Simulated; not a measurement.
# RbZr: candidate structures, part 3 of 4

2 trial structures of RbZr are relaxed, then compared.

DFT PBE, scalar-relativistic, plane waves, PAW. The steps go on from the part before.

**7. Rough relaxation on the coarse mesh (candidate B)**

Input file input.yaml:

```yaml
crystal:
  lattice:
    - [4.4034377159, 0.0, 0.0]
    - [-2.2017188579, 3.8134889259, 0.0]
    - [0.0, 0.0, 6.2906258359]
  atoms:
    - { symbol: Rb, position: [0.0, 0.0, 0.0] }
    - { symbol: Rb, position: [0.0, 0.0, 0.5] }
    - { symbol: Zr, position: [0.3333333333, 0.6666666667, 0.25] }
    - { symbol: Zr, position: [0.6666666667, 0.3333333333, 0.75] }
basis:
  ecutwfc: 420
kpoints:
  mp_grid: { grid: [6, 6, 4] }
hamiltonian:
  xc: pbe
scf:
  occupations: { method: gaussian, width: 0.1 }
  lower_state_search: "off"
output:
  forces: true
  stress: true
  eigenvalues: true
relax:
  adjacent_minimum: "off"
  f_tol: 0.04
  max_steps: 70
  cell: { stress_tol: 0.4 }
```

Started as:

```
dft run input.yaml --threads 1 --pin off --max-ram 2560MiB --backend cpu --events-out ev --progress --plain --runs-dir out
```

What it wrote:

```text
Warning: RAYON_NUM_THREADS=1 ignored (pool sized by the plan → 1); use --threads N
Engine: dft, x86_64-unknown-linux-gnu
Pseudopotentials: kind: paw
Pseudopotential: Rb, paw, valence charge 9, recommended cutoff 420 eV (normal), Rb.paw
Pseudopotential: Zr, paw, valence charge 12, recommended cutoff 420 eV (normal), Zr.paw
Functional definition: PBE
  parameter kappa = 0.804
  parameter beta = 0.06672455060314922
  exchange = pbe_x(kappa = kappa, mu = beta*pi^2/3)
  correlation = pbe_c(beta = beta)
Crystal: 4 atoms, lattice volume = 105.635 Å³
Basis set: ecut = 420 eV, 2103 PW (Γ), exchange–correlation on 60×60×90 points (8 copies of the dense FFT grid, shifted against one another)
Bands: 26, of which v1, the nominal top of the filled ones, is band 21 counted from 1 (20 counted from 0)
Symmetry: 24 space group operations
Space group: P63/mmc (ITA 194), of the structure as read, at distance tolerance 4.7e-5 Å
k-points: 21 of 144
Non-local potential: Rb, projectors of the file, l = 0: 3, l = 1: 2, l = 2: 2
Non-local potential: Zr, projectors of the file, l = 0: 3, l = 1: 2, l = 2: 2, l = 3: 2
PAW form: soft (Blöchl's): semilocal exchange-correlation on the pseudo side does not see the compensation charge
PAW one-centre angular grid: Rb, 110 points (default); XC on 64 Gauss nodes
PAW one-centre angular grid: Zr, 590 points (default); XC on 64 Gauss nodes
Initial density: superposition of atomic densities (neutral atoms: chi_scale 0, normalization atom), corrected by the library's trained network
Initial wavefunctions: pseudopotential atomic-orbital guess
Functional: x = pbe(κ = 0.804, μ = 0.2195149727645171), c = pbe(β = 0.06672455060314922)
SCF iter   1: F=—  HF=-14891.428093 eV  |F-HF|=—  |Δ(HF+E_count)|=         —  Δρ=8.78e-3  dr2=1.20e-1  ethr=1.77e-3  ⟨swp⟩=6.4  Hψ=5902  notcnv=0
automatic band count: the SCF goes on with 31 bands, as 26 were too few: the levels above may hold too much charge
preconditioner: auto → Kerker (q_TF=auto, 2.340 Å⁻¹)  [metal: Δε(μ)=0.061 eV  Ē_g=9.154 eV  σ=0.100 eV  W_gap=0.33  n_scr=22 (ndim 8)  ℏωp=16.9 eV  f_vac=0.000  D(μ)=6.27/eV (n_scr^D=54)]
SCF iter   2: F=—  HF=-14891.410272 eV  |F-HF|=—  |Δ(HF+E_count)|=   1.78e-2  Δρ=5.81e-3  dr2=6.24e-2  ethr=2.86e-4  ⟨swp⟩=1.0  Hψ=819  notcnv=0
SCF iter   3: F=—  HF=-14891.392007 eV  |F-HF|=—  |Δ(HF+E_count)|=   1.83e-2  Δρ=1.14e-3  dr2=2.59e-3  ethr=1.48e-4  ⟨swp⟩=2.0  Hψ=712  notcnv=0
SCF iter   4: F=—  HF=-14891.391320 eV  |F-HF|=—  |Δ(HF+E_count)|=   6.87e-4  Δρ=2.64e-4  dr2=5.78e-5  ethr=6.16e-6  ⟨swp⟩=2.1  Hψ=764  notcnv=0
SCF iter   5: F=—  HF=-14891.391339 eV  |F-HF|=—  |Δ(HF+E_count)|=   1.90e-5  Δρ=7.29e-5  dr2=4.17e-6  ethr=1.38e-7  ⟨swp⟩=2.0  Hψ=993  notcnv=0
SCF iter   6: F=—  HF=-14891.391341 eV  |F-HF|=—  |Δ(HF+E_count)|=   2.03e-6  Δρ=1.15e-5  dr2=1.12e-7  ethr=9.94e-9  ⟨swp⟩=2.3  Hψ=839  notcnv=0
SCF iter   7: F=-14891.391341 eV  HF=-14891.391341 eV  |F-HF|=4.21e-9  |Δ(HF+E_count)|=   9.11e-8  Δρ=2.76e-6  dr2=6.02e-9  ethr=2.38e-10  ⟨swp⟩=9.1  Hψ=2994  notcnv=0
SCF 1 converged in 7 iterations: F = -14891.391341 eV  dr2 = 6.02e-9
relax step   1: F+E_penalty+E_count = -14891.39134115 eV  Δ(F+E_penalty+E_count) = +0.000e0 eV  max|allowed force component| = 6.245e-17 eV/Å  Δτ_max = 0.0000 Å  P = +9.519 GPa  Ω = 105.635 Å³  (7 SCF iters, dr2 threshold 1.00e-7 eV, accepted)
Crystal: 4 atoms, lattice volume = 121.004 Å³
Basis set: ecut = 420 eV, 2379 PW (Γ), exchange–correlation on 60×60×90 points (8 copies of the dense FFT grid, shifted against one another)
Bands: 31, of which v1, the nominal top of the filled ones, is band 21 counted from 1 (20 counted from 0)
Initial density: handed on by an earlier stage of this run
Initial wavefunctions: those handed on with the density
iter 1 solved again at ethr=3.04e-4 eV; its pass at ethr=3.10e-3 eV (dr2=1.28e-1 eV) is discarded
SCF iter   1: F=—  HF=-14892.100296 eV  |F-HF|=—  |Δ(HF+E_count)|=         —  Δρ=6.72e-3  dr2=1.28e-1  ethr=3.04e-4  ⟨swp⟩=1.0  Hψ=3326  notcnv=0
preconditioner: auto → Kerker (q_TF=auto, 2.287 Å⁻¹)  [metal: Δε(μ)=0.004 eV  Ē_g=8.891 eV  σ=0.100 eV  W_gap=0.03  n_scr=22 (ndim 8)  ℏωp=15.8 eV  f_vac=0.000  D(μ)=8.39/eV (n_scr^D=96)]
SCF iter   2: F=—  HF=-14892.073155 eV  |F-HF|=—  |Δ(HF+E_count)|=   2.71e-2  Δρ=3.98e-3  dr2=5.17e-2  ethr=3.04e-4  ⟨swp⟩=1.1  Hψ=654  notcnv=0
SCF iter   3: F=—  HF=-14892.054917 eV  |F-HF|=—  |Δ(HF+E_count)|=   1.82e-2  Δρ=1.04e-3  dr2=1.34e-3  ethr=1.23e-4  ⟨swp⟩=2.1  Hψ=885  notcnv=0
SCF iter   4: F=—  HF=-14892.054776 eV  |F-HF|=—  |Δ(HF+E_count)|=   1.42e-4  Δρ=1.84e-4  dr2=6.87e-5  ethr=3.19e-6  ⟨swp⟩=2.1  Hψ=822  notcnv=0
SCF iter   5: F=—  HF=-14892.054771 eV  |F-HF|=—  |Δ(HF+E_count)|=   4.52e-6  Δρ=6.27e-5  dr2=7.77e-6  ethr=1.64e-7  ⟨swp⟩=2.1  Hψ=872  notcnv=0
SCF iter   6: F=—  HF=-14892.054771 eV  |F-HF|=—  |Δ(HF+E_count)|=   5.61e-7  Δρ=1.75e-5  dr2=7.19e-7  ethr=1.85e-8  ⟨swp⟩=2.6  Hψ=882  notcnv=0
SCF iter   7: F=-14892.054771 eV  HF=-14892.054771 eV  |F-HF|=3.10e-9  |Δ(HF+E_count)|=   9.71e-8  Δρ=6.02e-6  dr2=4.63e-8  ethr=9.52e-10  ⟨swp⟩=6.5  Hψ=2812  notcnv=0
SCF 2 converged in 7 iterations: F = -14892.054771 eV  dr2 = 4.63e-8
relax step   2: F+E_penalty+E_count = -14892.05477065 eV  Δ(F+E_penalty+E_count) = -6.634e-1 eV  max|allowed force component| = 5.320e-17 eV/Å  Δτ_max = 0.0000 Å  P = +4.740 GPa  Ω = 121.004 Å³  energy of the carried Pulay correction = -7.394e-4 eV  (7 SCF iters, dr2 threshold 4.00e-7 eV, accepted)
Crystal: 4 atoms, lattice volume = 135.848 Å³
Basis set: ecut = 420 eV, 2603 PW (Γ), exchange–correlation on 60×60×90 points (8 copies of the dense FFT grid, shifted against one another)
iter 1 solved again at ethr=1.75e-4 eV; its pass at ethr=3.10e-3 eV (dr2=7.37e-2 eV) is discarded
SCF iter   1: F=—  HF=-14892.411273 eV  |F-HF|=—  |Δ(HF+E_count)|=         —  Δρ=4.78e-3  dr2=7.35e-2  ethr=1.75e-4  ⟨swp⟩=1.0  Hψ=3250  notcnv=0
preconditioner: auto → Kerker (q_TF=auto, 2.243 Å⁻¹)  [metal: Δε(μ)=0.031 eV  Ē_g=8.498 eV  σ=0.100 eV  W_gap=0.17  n_scr=22 (ndim 8)  ℏωp=14.9 eV  f_vac=0.000  D(μ)=10.33/eV (n_scr^D=108)]
SCF iter   2: F=—  HF=-14892.396580 eV  |F-HF|=—  |Δ(HF+E_count)|=   1.47e-2  Δρ=2.82e-3  dr2=3.03e-2  ethr=1.75e-4  ⟨swp⟩=1.1  Hψ=653  notcnv=0
SCF iter   3: F=—  HF=-14892.386116 eV  |F-HF|=—  |Δ(HF+E_count)|=   1.05e-2  Δρ=7.80e-4  dr2=1.13e-3  ethr=7.22e-5  ⟨swp⟩=2.0  Hψ=889  notcnv=0
SCF iter   4: F=—  HF=-14892.385927 eV  |F-HF|=—  |Δ(HF+E_count)|=   1.88e-4  Δρ=1.81e-4  dr2=7.32e-5  ethr=2.69e-6  ⟨swp⟩=2.0  Hψ=762  notcnv=0
SCF iter   5: F=—  HF=-14892.385913 eV  |F-HF|=—  |Δ(HF+E_count)|=   1.39e-5  Δρ=6.75e-5  dr2=1.09e-5  ethr=1.74e-7  ⟨swp⟩=2.5  Hψ=869  notcnv=0
SCF iter   6: F=—  HF=-14892.385913 eV  |F-HF|=—  |Δ(HF+E_count)|=   6.58e-7  Δρ=1.81e-5  dr2=8.46e-7  ethr=2.59e-8  ⟨swp⟩=2.2  Hψ=864  notcnv=0
SCF iter   7: F=-14892.385913 eV  HF=-14892.385912 eV  |F-HF|=1.11e-8  |Δ(HF+E_count)|=   7.16e-8  Δρ=6.35e-6  dr2=6.11e-8  ethr=9.52e-10  ⟨swp⟩=5.7  Hψ=2604  notcnv=0
SCF 3 converged in 7 iterations: F = -14892.385913 eV  dr2 = 6.11e-8
relax step   3: F+E_penalty+E_count = -14892.38591250 eV  Δ(F+E_penalty+E_count) = -3.311e-1 eV  max|allowed force component| = 4.626e-17 eV/Å  Δτ_max = 0.0000 Å  P = +2.247 GPa  Ω = 135.848 Å³  energy of the carried Pulay correction = -1.364e-3 eV  (7 SCF iters, dr2 threshold 4.00e-7 eV, accepted)
[... from here on, the SCF cycles and remarks between the steps are left out ...]
relax step   4: F+E_penalty+E_count = -14892.57628889 eV  Δ(F+E_penalty+E_count) = -1.904e-1 eV  max|allowed force component| = 2.082e-17 eV/Å  Δτ_max = 0.0000 Å  P = +1.001 GPa  Ω = 148.455 Å³  energy of the carried Pulay correction = -1.835e-3 eV  (7 SCF iters, dr2 threshold 4.00e-7 eV, accepted)
relax step   5: F+E_penalty+E_count = -14892.75469443 eV  Δ(F+E_penalty+E_count) = -1.784e-1 eV  max|allowed force component| = 9.252e-18 eV/Å  Δτ_max = 0.0000 Å  P = +0.124 GPa  Ω = 157.529 Å³  energy of the carried Pulay correction = -2.144e-3 eV  (6 SCF iters, dr2 threshold 4.00e-7 eV, accepted)
relax step   6: F+E_penalty+E_count = -14892.89665061 eV  Δ(F+E_penalty+E_count) = -1.420e-1 eV  max|allowed force component| = 3.238e-17 eV/Å  Δτ_max = 0.0000 Å  P = -0.508 GPa  Ω = 161.244 Å³  energy of the carried Pulay correction = -2.260e-3 eV  (6 SCF iters, dr2 threshold 4.00e-7 eV, accepted)
relax step   7: F+E_penalty+E_count = -14892.93256687 eV  Δ(F+E_penalty+E_count) = -3.592e-2 eV  max|allowed force component| = 2.891e-17 eV/Å  Δτ_max = 0.0000 Å  P = -0.260 GPa  Ω = 157.300 Å³  energy of the carried Pulay correction = -2.127e-3 eV  (6 SCF iters, dr2 threshold 4.00e-7 eV, accepted)
relax step   8: F+E_penalty+E_count = -14892.94377139 eV  Δ(F+E_penalty+E_count) = -1.120e-2 eV  max|allowed force component| = 2.082e-17 eV/Å  Δτ_max = 0.0000 Å  P = +0.152 GPa  Ω = 152.411 Å³  energy of the carried Pulay correction = -1.957e-3 eV  (6 SCF iters, dr2 threshold 4.00e-7 eV, accepted)
relax step   9: F+E_penalty+E_count = -14892.94716546 eV  Δ(F+E_penalty+E_count) = -3.394e-3 eV  max|allowed force component| = 3.123e-17 eV/Å  Δτ_max = 0.0000 Å  P = -0.004 GPa  Ω = 153.998 Å³  energy of the carried Pulay correction = -2.013e-3 eV  (6 SCF iters, dr2 threshold 4.00e-7 eV, accepted)
relax step  10: F+E_penalty+E_count = -14892.98638824 eV  Δ(F+E_penalty+E_count) = -3.922e-2 eV  max|allowed force component| = 2.660e-17 eV/Å  Δτ_max = 0.0000 Å  P = +0.379 GPa  Ω = 153.998 Å³  stress off target by 5.60e-1 GPa  SCF on the basis re-selected at this cell (its energy is not comparable with the rows above)  (6 SCF iters)
relax step  11: F+E_penalty+E_count = -14892.99327422 eV  Δ(F+E_penalty+E_count) = -6.886e-3 eV  max|allowed force component| = 2.660e-17 eV/Å  Δτ_max = 0.0000 Å  P = +0.147 GPa  Ω = 156.844 Å³  energy of the carried Pulay correction = -9.994e-5 eV  (6 SCF iters, dr2 threshold 4.00e-7 eV, accepted)
iter 1 solved again at ethr=2.11e-7 eV; its pass at ethr=3.10e-3 eV (dr2=8.85e-5 eV) is discarded
SCF iter   1: F=—  HF=-14892.993498 eV  |F-HF|=—  |Δ(HF+E_count)|=         —  Δρ=1.66e-5  dr2=5.51e-8  ethr=2.11e-7  ⟨swp⟩=3.0  Hψ=5074  notcnv=0
eigensolver tolerance schedule: the retry pair's looser diagonalisation over-reported the residual by 1606.52 of it (diagonalisation noise at 0.12 of the residual, at the tolerance the schedule requests for it); recorded, not acted on — ethr = c·dr2/N_el stays at c = 1.0e-1
preconditioner: auto → Kerker (q_TF=auto, 2.190 Å⁻¹)  [metal: Δε(μ)=0.032 eV  Ē_g=8.112 eV  σ=0.100 eV  W_gap=0.17  n_scr=22 (ndim 8)  ℏωp=13.7 eV  f_vac=0.000  D(μ)=10.62/eV (n_scr^D=120)]
SCF iter   2: F=—  HF=-14892.993372 eV  |F-HF|=—  |Δ(HF+E_count)|=   1.26e-4  Δρ=8.57e-6  dr2=1.54e-8  ethr=1.31e-10  ⟨swp⟩=3.0  Hψ=1327  notcnv=0
iter 3 did not close the SCF: its close was put off for the readings that it lacked (scf_convergence_deferred on its scf_iter line)
SCF iter   3: F=-14892.993372 eV  HF=-14892.993372 eV  |F-HF|=1.43e-8  |Δ(HF+E_count)|=   4.40e-7  Δρ=1.78e-6  dr2=2.14e-9  ethr=3.68e-11  ⟨swp⟩=2.9  Hψ=1173  notcnv=0
iter 4 did not close the SCF: its close was put off for the readings that it lacked (scf_convergence_deferred on its scf_iter line)
SCF iter   4: F=-14892.993372 eV  HF=-14892.993372 eV  |F-HF|=3.55e-10  |Δ(HF+E_count)|=   1.41e-8  Δρ=4.67e-7  dr2=5.03e-10  ethr=5.11e-12  ⟨swp⟩=2.0  Hψ=1006  notcnv=0
iter 5 did not close the SCF: its close was put off for the readings that it lacked (scf_convergence_deferred on its scf_iter line)
SCF iter   5: F=-14892.993372 eV  HF=-14892.993372 eV  |F-HF|=5.46e-12  |Δ(HF+E_count)|=  4.04e-10  Δρ=1.15e-7  dr2=3.04e-11  ethr=1.20e-12  ⟨swp⟩=2.1  Hψ=737  notcnv=0
SCF iter   6: F=-14892.993372 eV  HF=-14892.993372 eV  |F-HF|=9.09e-12  |Δ(HF+E_count)|=  7.28e-12  Δρ=2.54e-8  dr2=1.28e-12  ethr=1.00e-12  ⟨swp⟩=2.1  Hψ=1546  notcnv=0
SCF 12 converged in 6 iterations: F = -14892.993372 eV  dr2 = 1.28e-12
relax step  12: F+E_penalty+E_count = -14892.99337249 eV  Δ(F+E_penalty+E_count) = -9.827e-5 eV  max|allowed force component| = 2.429e-17 eV/Å  Δτ_max = 0.0000 Å  P = +0.147 GPa  Ω = 156.844 Å³  stress off target by 2.13e-1 GPa  SCF on the basis re-selected at this cell (its energy is not comparable with the rows above)  (6 SCF iters)
basis re-selected at this cell: Δ(F+E_penalty+E_count) = -9.827e-5 eV, ΔP = -0.000 GPa vs the last step (what re-selecting the basis moved, of the pressure what is left beyond the Pulay correction that the steps carried, after the strain that the cell walked since its last selection, with what the two solves' SCF thresholds leave and, on support functions, any second-order correction that the steps lacked; it is no measure of the basis error at this ecutwfc). This SCF's stress stands 2.13e-1 GPa from its target on what of the cell is left free (relax.cell.stress_tol is 4.00e-1 GPa) and its largest allowed force component is 2.43e-17 eV/Å (relax.f_tol is 4.00e-2 eV/Å): within both
SCF converged after 6 iterations
Free energy (F): -14892.993372 eV
Harris-Foulkes:  -14892.993372 eV  (|F-HF|=9.09e-12)
Internal energy: -14892.940293 eV  (E = F + TS)
E sigma→0 (E₀):  -14892.966833 eV
Entropy (-TS):   -0.053079 eV (-13.270 meV/atom)
Fermi energy:    6.764487 eV
--- Per-component energies (eV) ---
  E_band       = -518.331036
  E_kinetic    = 1041.603849
  E_local      = -2941.938545  (includes V_loc(G=0)·N_el)
  E_nonlocal   = 513.735633
  E_hartree    = 874.787297
  E_xc         = -576.582901
  E_vxc        = -645.356363  (∫ρ·V_xc dr)
  E_paw        = -11145.240452  (= ΣΔE_a)
  E_vpaw       = -235.950223  (= ΣTr[D̂ρ^β])
  E_aug_tail   = 0.000049  (compensation charges beyond the density's cutoff)
  E_ewald      = -2659.305224
  E_smearing   = -0.053079  (= −TS)
  E_closure    = 0.000000  (closes the sum)
  Σ components = -14892.993372   (vs F -14892.993372, Δ=0.00e0)
--- Forces (eV/Å), atoms counted from 1 ---
  atom   1  Rb     0.00000000    -0.00000000    -0.00000000
  atom   2  Rb     0.00000000    -0.00000000     0.00000000
  atom   3  Zr     0.00000000    -0.00000000     0.00000000
  atom   4  Zr    -0.00000000     0.00000000     0.00000000
  max |Σ_I F_I| component: 1.39e-17 eV/Å
--- Stress (GPa, compression-positive) ---
        0.213019       0.000000       0.000000
       -0.000000       0.213019       0.000000
        0.000000       0.000000       0.013941
  P = ⅓ Tr σ = 0.1467 GPa (1.467 kbar)
--- Band table (eV; the first three rows and the last of 21) ---
  k-point 0: bands = ["-43.1802", "-43.1785", "-21.5968", "-21.2194", "-21.1747", "-21.1747", "-21.1644", "-21.1644", "-21.1509", "-20.9999", "-7.3102", "-5.7172", "-5.7172", "-5.1273", "-5.1273", "-4.0247", "3.4806", "6.3587", "6.5246", "6.5246", "6.5666", "6.5666", "7.3133", "7.3133", "7.6940", "7.8716", "8.0699", "8.0699", "8.3227", "8.3227", "9.5169"]
  k-point 1: bands = ["-43.1800", "-43.1787", "-21.5253", "-21.2364", "-21.1732", "-21.1732", "-21.1659", "-21.1659", "-21.1511", "-21.0669", "-6.9085", "-5.6377", "-5.6377", "-5.2215", "-5.2215", "-4.6218", "3.8249", "5.9473", "6.5455", "6.5455", "6.5764", "6.5764", "7.2907", "7.3671", "7.3671", "7.5756", "7.5756", "7.7144", "9.2248", "9.2248", "10.7639"]
  k-point 2: bands = ["-43.1793", "-43.1793", "-21.3549", "-21.3549", "-21.1695", "-21.1695", "-21.1695", "-21.1695", "-21.1413", "-21.1413", "-5.8554", "-5.8554", "-5.4369", "-5.4369", "-5.4369", "-5.4369", "4.7504", "4.7504", "6.5656", "6.5656", "6.5656", "6.5656", "7.4177", "7.4177", "7.4177", "7.4177", "7.4916", "7.4916", "10.5367", "10.5367", "10.5367"]
  k-point 20: bands = ["-43.1793", "-43.1793", "-21.3812", "-21.3812", "-21.1774", "-21.1774", "-21.1553", "-21.1553", "-21.1213", "-21.1213", "-5.8449", "-5.8449", "-5.4748", "-5.4748", "-5.4445", "-5.4445", "6.1148", "6.1148", "6.3188", "6.3188", "6.5889", "6.5889", "7.2937", "7.2937", "7.3177", "7.3177", "8.0984", "8.0984", "8.1232", "8.1232", "10.1957"]
--- Relaxed structure (10 steps of the walk, 10 accepted, 2 SCFs on fresh bases) ---
  F+E_penalty+E_count = -14892.99337249 eV   max|allowed force component| = 2.429e-17 eV/Å   (the final SCF, on the basis selected at the relaxed cell)
  cell:  # Å, volume = 156.8437 Å³
    - [5.530208062829381, -3.6254323336630325e-11, 0.0]
    - [-2.7651040313832933, 4.789300670641899, 0.0]
    - [0.0, 0.0, 5.921795497197458]
  atoms:
    - { symbol: Rb, position: [6.683051976622494e-35, 1.024528937376918e-34, -2.551322654040952e-35] }
    - { symbol: Rb, position: [-1.0506778563708796e-34, 1.5137776725401974e-34, 0.5] }
    - { symbol: Zr, position: [0.3333333333333333, 0.6666666666666669, 0.25] }
    - { symbol: Zr, position: [0.6666666666666667, 0.3333333333333333, 0.7500000000000001] }
```

Run time: 69 s. Hardware: 1 thread of Intel Xeon Platinum 8259CL at 2.50GHz (Skylake/Cascade Lake), shared host; peak memory 0.5 GiB.

The steps of the relaxation:

```csv
step,E - E(step 1) (eV/cell),largest force component (eV/Å),pressure (GPa),volume (Å³)
1,0.0000,0.0000,9.52,105.64
2,-0.6634,0.0000,4.74,121.00
3,-0.9946,0.0000,2.25,135.85
4,-1.1849,0.0000,1.00,148.46
5,-1.3634,0.0000,0.12,157.53
6,-1.5053,0.0000,-0.51,161.24
7,-1.5412,0.0000,-0.26,157.30
8,-1.5524,0.0000,0.15,152.41
9,-1.5558,0.0000,0.00,154.00
10,-1.5950,0.0000,0.38,154.00
11,-1.6019,0.0000,0.15,156.84
12,-1.6020,0.0000,0.15,156.84
```

Step 1 is the start. Steps 10, 12 each repeat the geometry before them on a plane-wave basis chosen anew, so the energy can jump there without any move.

|  | before | after | change |
| --- | --- | --- | --- |
| a (Å) | 4.403 | 5.530 | +25.6 % |
| b (Å) | 4.403 | 5.530 | +25.6 % |
| c (Å) | 6.291 | 5.922 | -5.9 % |
| volume (Å³/atom) | 26.41 | 39.21 | +48.5 % |
| shortest distance (Å) | 2.989 | 2.961 | -1.0 % |
| space group (0.01 Å) | P6_3/mmc | P6_3/mmc | same |

The run keeps the 24 symmetry operations of the start, so it could not have lowered the symmetry.

(Continued in part 4 of 4.)
